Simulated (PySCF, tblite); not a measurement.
# C₄H₁₁AsS: geometry, infrared bands and NMR shifts

What infrared bands and NMR shifts should C₄H₁₁AsS (`C[AsH][C@H](C)CS`) show?

The runs use tblite 0.8.0 and PySCF 2.14.0, with density-fitted response routines of our own; the level of theory stands in each step. All values are computed, except where a source is named. Atoms are numbered from 0 throughout.

### 1 Starting geometry

17 atoms, charge 0, multiplicity 1; geometry from: force field or distance geometry start.

Bonds of the start (Å): C0–As1 1.98, As1–C2 1.95, C2–C3 1.51, C2–C4 1.51, C4–S5 1.83, C0–H6 1.09, C0–H7 1.11, C0–H8 1.11, As1–H9 1.57, C2–H10 1.10, C3–H11 1.11, C3–H12 1.11, C3–H13 1.10, C4–H14 1.12, C4–H15 1.11, S5–H16 1.42.

### 2 Optimising the geometry with GFN2-xTB

Job settings and geometry (Å):

```
{"job": {"kind": "relax", "xc": "GFN2-xTB", "basis": "xTB"}, "charge": 0, "multiplicity": 1}
C      2.717800    -0.449700    -0.012000
As     1.072300    -0.468800    -1.117500
C     -0.368400     0.159900     0.028300
C     -1.273200    -1.011000     0.309200
C     -1.129800     1.309800    -0.592400
S     -2.466700     1.820300     0.544300
H      3.499300    -1.047600    -0.487700
H      2.545800    -0.849200     1.011700
H      3.011400     0.610100     0.107700
H      0.771200    -1.974500    -1.460700
H      0.008400     0.521900     0.993500
H     -2.310600    -0.822100    -0.026500
H     -0.896600    -1.947600    -0.153600
H     -1.296600    -1.162900     1.401200
H     -0.462200     2.184500    -0.784900
H     -1.592700     1.000000    -1.550300
H     -1.836400     2.139000     1.779800
```

Started as:

```console
OMP_NUM_THREADS=1 python probes_run.py task.json out
```

One launch serves the whole session: the jobs run in the order shown.

Log:

```text
step      E/eV     max force
  0    -536.94758    2.901
  1    -537.17607    1.990
  2    -537.39303    0.848
  3    -537.46801    0.784
  4    -537.54843    0.704
  5    -537.58703    0.722
  6    -537.62819    0.496
  7    -537.65470    0.362
  8    -537.67293    0.308
  9    -537.68118    0.230
 10    -537.68646    0.161
 11    -537.69184    0.184
 12    -537.69705    0.214
 13    -537.70176    0.178
 14    -537.70515    0.126
 15    -537.70707    0.083
 16    -537.70825    0.087
 17    -537.70921    0.072
 18    -537.71004    0.076
 19    -537.71085    0.078
 20    -537.71160    0.076
 21    -537.71235    0.074
 22    -537.71317    0.072
 23    -537.71417    0.083
 24    -537.71543    0.097
 25    -537.71691    0.122
 26    -537.71846    0.112
 27    -537.72001    0.094
 28    -537.72184    0.110
 29    -537.72412    0.157
 30    -537.72649    0.177
 31    -537.72865    0.132
 32    -537.73047    0.102
 33    -537.73207    0.118
 34    -537.73415    0.175
 35    -537.73680    0.188
 36    -537.73944    0.138
 37    -537.74173    0.111
 38    -537.74435    0.159
 39    -537.74831    0.214
 40    -537.75389    0.281
 41    -537.75712    0.339
 42    -537.75621    0.319
 43    -537.76786    0.169
 44    -537.77161    0.155
 45    -537.78220    0.226
 46    -537.79091    0.235
 47    -537.80079    0.458
 48    -537.81045    0.276
 49    -537.81711    0.219
 50    -537.82294    0.225
 51    -537.82774    0.187
 52    -537.83366    0.160
 53    -537.83704    0.140
 54    -537.83916    0.134
 55    -537.84109    0.091
 56    -537.84415    0.112
 57    -537.84649    0.135
 58    -537.84973    0.137
 59    -537.85229    0.091
 60    -537.85428    0.095
 61    -537.85520    0.116
 62    -537.85616    0.071
 63    -537.85682    0.060
 64    -537.85760    0.059
 65    -537.85798    0.064
 66    -537.85850    0.058
 67    -537.85890    0.055
 68    -537.85934    0.046
 69    -537.85977    0.053
 70    -537.86019    0.054
 71    -537.86057    0.047
 72    -537.86092    0.049
 73    -537.86125    0.043
 74    -537.86157    0.037
 75    -537.86181    0.036
 76    -537.86197    0.029
 77    -537.86210    0.027
 78    -537.86225    0.034
 79    -537.86244    0.035
 80    -537.86266    0.033
 81    -537.86290    0.037
 82    -537.86316    0.037
 83    -537.86342    0.034
 84    -537.86367    0.036
 85    -537.86387    0.038
 86    -537.86406    0.034
 87    -537.86424    0.036
 88    -537.86439    0.034
 89    -537.86450    0.026
 90    -537.86457    0.018
 91    -537.86463    0.016
 92    -537.86468    0.014
 93    -537.86472    0.013
 94    -537.86475    0.014
 95    -537.86478    0.014
 96    -537.86481    0.014
 97    -537.86485    0.015
 98    -537.86489    0.014
 99    -537.86492    0.009
```

Relaxation path: (not every step is listed)

```
step  energy from step 0 (eV)  largest force (eV/Å)
   0                   0.0000                2.9009
   1                  -0.2285                1.9895
   2                  -0.4454                0.8481
   3                  -0.5204                0.7837
   4                  -0.6009                0.7040
   5                  -0.6395                0.7219
   6                  -0.6806                0.4959
   7                  -0.7071                0.3622
   8                  -0.7253                0.3078
  16                  -0.7607                0.0867
  24                  -0.7678                0.0974
  32                  -0.7829                0.1025
  40                  -0.8063                0.2812
  48                  -0.8629                0.2761
  56                  -0.8966                0.1122
  64                  -0.9100                0.0592
  72                  -0.9133                0.0485
  80                  -0.9151                0.0332
  88                  -0.9168                0.0343
  94                  -0.9172                0.0145
  95                  -0.9172                0.0137
  96                  -0.9172                0.0139
  97                  -0.9173                0.0153
  98                  -0.9173                0.0136
  99                  -0.9173                0.0088
```

Close pairs (by a distance rule), those that changed most:

```
  bond  before (Å)  after (Å)  change (Å)
S5–H16       1.423      1.332      -0.091
As1–C2       1.945      2.022      +0.077
As1–H9       1.573      1.505      -0.068
 C0–H7       1.112      1.089      -0.023
C4–H14       1.117      1.094      -0.023
C3–H12       1.111      1.090      -0.020
C4–H15       1.108      1.091      -0.017
C3–H11       1.107      1.091      -0.016
```

The next job starts from the end point, and lists it.

### 3 Harmonic vibrations with GFN2-xTB

Job settings and geometry (Å):

```
{"job": {"kind": "ir", "xc": "GFN2-xTB", "basis": "xTB"}, "charge": 0, "multiplicity": 1}
C      2.569318    -0.441813    -0.067925
As     1.075798    -0.305712    -1.353521
C     -0.352077     0.105636     0.017513
C     -1.250501    -1.087714     0.303513
C     -1.151219     1.297412    -0.475112
S     -2.338428     1.948643     0.761045
H      3.440720    -0.886284    -0.547249
H      2.296467    -1.043864     0.797319
H      2.843627     0.558290     0.269347
H      0.815577    -1.788326    -1.362858
H      0.162831     0.394788     0.942820
H     -1.744848    -1.418866    -0.610438
H     -0.667553    -1.917545     0.703443
H     -2.018786    -0.824335     1.030850
H     -0.495763     2.125794    -0.759750
H     -1.769997     1.024924    -1.331858
H     -1.422165     2.271003     1.672952
```

Log:

```text
mode    cm-1     km/mol
  1     -46.1      0.42
  2      81.9      2.99
  3     141.2      1.34
  4     166.6      4.53
  5     190.9     21.15
  6     211.9      9.64
  7     227.2      6.25
  8     247.5      0.75
  9     275.0      3.76
 10     411.8      2.93
 11     568.5     55.33
 12     592.1     35.87
 13     662.2      3.61
 14     705.3      2.86
 15     749.9     41.67
 16     781.0      6.26
 17     807.6     44.02
 18     893.5     23.09
 19     895.1     58.77
 20     931.8      7.66
 21    1012.2      1.03
 22    1074.4      5.80
 23    1130.6      3.63
 24    1167.4      6.09
 25    1214.7     14.64
 26    1245.8      9.34
 27    1305.7      1.35
 28    1311.4      0.54
 29    1410.0     11.22
 30    1437.2      0.13
 31    1453.8      0.98
 32    1462.3      3.85
 33    1487.6      3.16
 34    1495.5      3.44
 35    1907.9    729.13
 36    2426.3    135.28
 37    2881.8     38.62
 38    2923.8     28.48
 39    2976.1      9.18
 40    2978.0     33.51
 41    2986.9     15.29
 42    2991.8     33.07
 43    2994.8     46.95
 44    2996.9     38.49
 45    3004.8     25.05
```

The strongest bands and the atoms that carry them (share of the mass-weighted mode):

```
cm⁻¹  km/mol                               atoms
 568    55.3                   C0 64 %, As1 17 %
 750    41.7                             H9 85 %
 808    44.0           H6 40 %, H7 33 %, C0 16 %
 895    58.8  H9 31 %, H8 23 %, C0 13 %, H7 13 %
1908   729.1                             H9 99 %
2426   135.3                            H16 97 %
2882    38.6                            H10 92 %
2995    47.0                            H11 69 %
```

### 4 Nuclear shieldings: PBE0/pcSseg-1

Settings changed since step 3:

```diff
@@ -1,2 +1,2 @@
-{"job": {"kind": "ir", "xc": "GFN2-xTB", "basis": "xTB"}, "charge": 0, "multiplicity": 1}
+{"job": {"kind": "nmr", "xc": "PBE0", "basis": "pcSseg-1"}, "charge": 0, "multiplicity": 1}
 C      2.569318    -0.441813    -0.067925
```

Method: GIAO PBE0/pcSseg-1 NMR shielding, non-relativistic, gas phase.

Log:

```text
coarse grid: 61560 points
cycle   1  E = -2792.1674590474  dE = -5.151e-01  |g| = 7.661e-01  |ddm| = 3.682e+00
cycle   2  E = -2792.1570689934  dE =  1.039e-02  |g| = 6.579e-01  |ddm| = 8.233e-01
cycle   3  E = -2792.2170978879  dE = -6.003e-02  |g| = 1.313e-01  |ddm| = 5.665e-01
cycle   4  E = -2792.2208976652  dE = -3.800e-03  |g| = 3.653e-02  |ddm| = 1.735e-01
cycle   5  E = -2792.2212331465  dE = -3.355e-04  |g| = 8.376e-03  |ddm| = 4.353e-02
cycle   6  E = -2792.2212505396  dE = -1.739e-05  |g| = 2.161e-03  |ddm| = 1.081e-02
cycle   7  E = -2792.2212517226  dE = -1.183e-06  |g| = 6.701e-04  |ddm| = 2.890e-03
final grid: 128744 points
cycle   8  E = -2792.2212320262  dE =  2.715e-08  |g| = 9.018e-04  |ddm| = 2.679e-03
cycle   9  E = -2792.2212317962  dE =  2.301e-07  |g| = 1.294e-03  |ddm| = 2.226e-03
cycle  10  E = -2792.2212322462  dE = -4.500e-07  |g| = 1.044e-04  |ddm| = 1.311e-03
cycle  11  E = -2792.2212322490  dE = -2.817e-09  |g| = 1.343e-05  |ddm| = 1.176e-04
cycle  12  E = -2792.2212322490  dE = -4.684e-11  |g| = 2.607e-06  |ddm| = 1.516e-05
converged SCF energy = -2792.2212322490

GIAO shielding tensors (ppm)
atom      isotropic    diamagn.    paramagn.     s11        s22        s33       span
  0 C      179.499     248.418     -68.919    159.844    186.950    191.703     31.859
  1 As    1474.808    2875.238   -1400.431   1303.971   1421.821   1698.630    394.659
  2 C      141.756     247.233    -105.477    113.561    144.477    167.230     53.669
  3 C      163.850     246.923     -83.073    148.927    160.819    181.804     32.878
  4 C      146.127     247.944    -101.817    119.826    151.795    166.760     46.934
  5 S      575.463    1054.652    -479.189    403.412    498.880    824.096    420.684
  6 H       30.798      28.306       2.492     25.009     27.034     40.349     15.340
  7 H       30.177      31.026      -0.849     24.325     28.860     37.347     13.023
  8 H       30.769      30.257       0.512     25.774     28.410     38.123     12.348
  9 H       28.362      31.403      -3.040     21.450     25.478     38.159     16.709
 10 H       30.796      34.489      -3.693     26.124     32.450     33.815      7.692
 11 H       30.874      30.987      -0.113     26.797     28.941     36.883     10.086
 12 H       30.217      31.097      -0.879     25.282     29.038     36.331     11.049
 13 H       29.048      29.658      -0.610     22.493     29.295     35.356     12.863
 14 H       28.304      30.776      -2.473     20.176     31.366     33.369     13.193
 15 H       29.763      30.581      -0.818     23.943     30.556     34.789     10.845
 16 H       30.542      29.992       0.550     23.171     29.014     39.441     16.270
```

Run time: 33 s. Hardware: 1 thread of Arm Neoverse V2, shared host; peak memory 0.78 GiB.

The references, computed at this level on geometries of the same kind, shield at (ppm): 1H TMS 31.72, 13C TMS 186.9, 33S CS2 504, 75As AsH3 1989. Their shielding less the atom's gives the shift. The references are single molecules in the gas phase. Shifts against hydride references such as AlH4− lie on their own scale. Atoms listed in one row are averaged.

```
        atoms                               environment  σ (ppm)  δ (ppm)
           C2                       sp3 CH bonded to As    141.8     45.2
           C4                       sp3 CH2 bonded to S    146.1     40.8
           C3                             methyl carbon    163.9     23.1
           C0                methyl carbon bonded to As    179.5      7.4
          H14        hydrogen on an sp3 CH2 bonded to S    28.30     3.41
           H9      hydrogen on an arsenic bonded to 2 C    28.36     3.35
          H15        hydrogen on an sp3 CH2 bonded to S    29.76     1.95
H11, H12, H13               hydrogen on a methyl carbon    30.05     1.67
          H16                hydrogen on a thiol sulfur    30.54     1.18
   H6, H7, H8  hydrogen on a methyl carbon bonded to As    30.58     1.14
          H10        hydrogen on an sp3 CH bonded to As    30.80     0.92
          As1                  arsenic bonded to 2 C, H     1475      514
           S5                              thiol sulfur      575      -72
```

The run also stored atomic charges by several schemes (e):

```
atoms  Mulliken    IAO  Hirshfeld  ESP fit
   C0     -0.43  -0.60      -0.17     0.09
  As1      0.10   0.34       0.17    -0.35
   C2     -0.47  -0.26      -0.07     0.57
   C3     -0.19  -0.42      -0.13    -0.56
   C4     -0.28  -0.33      -0.08    -0.44
   S5     -0.12  -0.08      -0.05    -0.29
```

Mayer bond orders: C0–As1 1.03, As1–C2 0.93, C2–C3 1.01, C2–C4 0.97, C4–S5 1.02.

### 5 Summary of results

| quantity | value |
| --- | --- |
| strongest single infrared mode (GFN2-xTB) | 1908 cm⁻¹, 729 km/mol |
| zero-point energy (GFN2-xTB) | 84.1 kcal/mol |
| 13C shifts against TMS (PBE0/pcSseg-1) | 45.2, 40.8, 23.1, 7.4 ppm |
| 1H shifts against TMS (PBE0/pcSseg-1, means over atoms taken as alike) | 3.41, 3.35, 1.95, 1.67, 1.18, 1.14, 0.92 ppm |
| 75As shifts against AsH3 (PBE0/pcSseg-1) | 514 ppm |
| 33S shifts against CS2 (PBE0/pcSseg-1) | -72 ppm |

What this shows: Over 99 steps the energy fell by 0.917 eV; of the close pairs, S5–H16 changed most, 1.423 to 1.332 Å. The lowest mode is imaginary (46i cm⁻¹), so the xTB geometry is not a minimum. The strongest single mode, at 1908 cm⁻¹, moves mainly H9. Unscaled tight-binding wavenumbers are off by several per cent, some by more. Its intensities can rank the bands wrongly. At PBE0/pcSseg-1: The widest tensor belongs to S5: span 421 ppm, with a paramagnetic part of -479 ppm. Spin-orbit coupling is left out, which matters for shieldings and couplings at and beside the heavy atoms.
